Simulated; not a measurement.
# AlO3: the cost of one run

Computed with an electronic-structure code (DFT PBE, scalar-relativistic, plane waves, PAW, unless a step's input says otherwise).

1 further run of the same task is left out (it didn't finish).

### 1 Starting point

It takes space group Pnma (No. 62, orthorhombic). The conventional cell has a = 5.374 Å, b = 7.600 Å, c = 5.374 Å, α = 90.00°, β = 90.00°, γ = 90.00°. Al (site symmetry -1) is surrounded by 6 O at 1.91 to 1.93 Å. O (site symmetry m) has 2 Al at 1.91 Å as nearest neighbours. Around O (site symmetry 1) lie 2 Al at 1.93 Å.

Structure file:

```
CELL_PARAMETERS angstrom
5.37401 0.00000 0.00000
0.00000 7.60000 0.00000
0.00000 0.00000 5.37401
ATOMIC_POSITIONS crystal
Al 0.00000 0.00000 0.00000
Al 0.50000 0.00000 0.50000
Al 0.00000 0.50000 0.00000
Al 0.50000 0.50000 0.50000
O 0.00000 0.25000 0.96396
O 0.70532 0.98198 0.79468
O 0.79468 0.01802 0.29468
O 0.50000 0.25000 0.53604
O 0.29468 0.01802 0.20532
O 0.20532 0.98198 0.70532
O 0.00000 0.75000 0.03604
O 0.70532 0.51802 0.79468
O 0.79468 0.48198 0.29468
O 0.50000 0.75000 0.46396
O 0.29468 0.48198 0.20532
O 0.20532 0.51802 0.70532
```

A structure generator made this guess: perovskite family, tilts a+b-b- (Pnma, No. 62). The dimensions are guesses.

### 2 Probe: one point on a coarse mesh

The input, input.yaml:

```yaml
crystal:
  lattice:
    - [5.37401154, 0.0, 0.0]
    - [0.0, 7.6, 0.0]
    - [0.0, 0.0, 5.37401154]
  atoms:
    - { symbol: Al, position: [0.0, 0.0, 0.0] }
    - { symbol: Al, position: [0.5, 0.0, 0.5] }
    - { symbol: Al, position: [0.0, 0.5, 0.0] }
    - { symbol: Al, position: [0.5, 0.5, 0.5] }
    - { symbol: O, position: [0.0, 0.25, 0.96395786] }
    - { symbol: O, position: [0.70531721, 0.98197893, 0.79468279] }
    - { symbol: O, position: [0.79468279, 0.01802107, 0.29468279] }
    - { symbol: O, position: [0.5, 0.25, 0.53604214] }
    - { symbol: O, position: [0.29468279, 0.01802107, 0.20531721] }
    - { symbol: O, position: [0.20531721, 0.98197893, 0.70531721] }
    - { symbol: O, position: [0.0, 0.75, 0.03604214] }
    - { symbol: O, position: [0.70531721, 0.51802107, 0.79468279] }
    - { symbol: O, position: [0.79468279, 0.48197893, 0.29468279] }
    - { symbol: O, position: [0.5, 0.75, 0.46395786] }
    - { symbol: O, position: [0.29468279, 0.48197893, 0.20531721] }
    - { symbol: O, position: [0.20531721, 0.51802107, 0.70531721] }
basis:
  ecutwfc: 420
kpoints:
  mp_grid: { grid: [4, 2, 4] }
hamiltonian:
  xc: pbe
scf:
  occupations: { method: gaussian, width: 0.1 }
  lower_state_search: "off"
output:
  forces: true
  stress: true
  eigenvalues: true
```

Started as:

```
$ dft run input.yaml --threads 1 --pin off --max-ram 2560MiB --backend cpu --events-out ev --progress --plain --runs-dir out
```

**Question.** How long does this run take on 1 thread of Arm Neoverse V2, shared host, and how much memory does it need?

About 9.8 s, with a peak of 0.48 GiB.
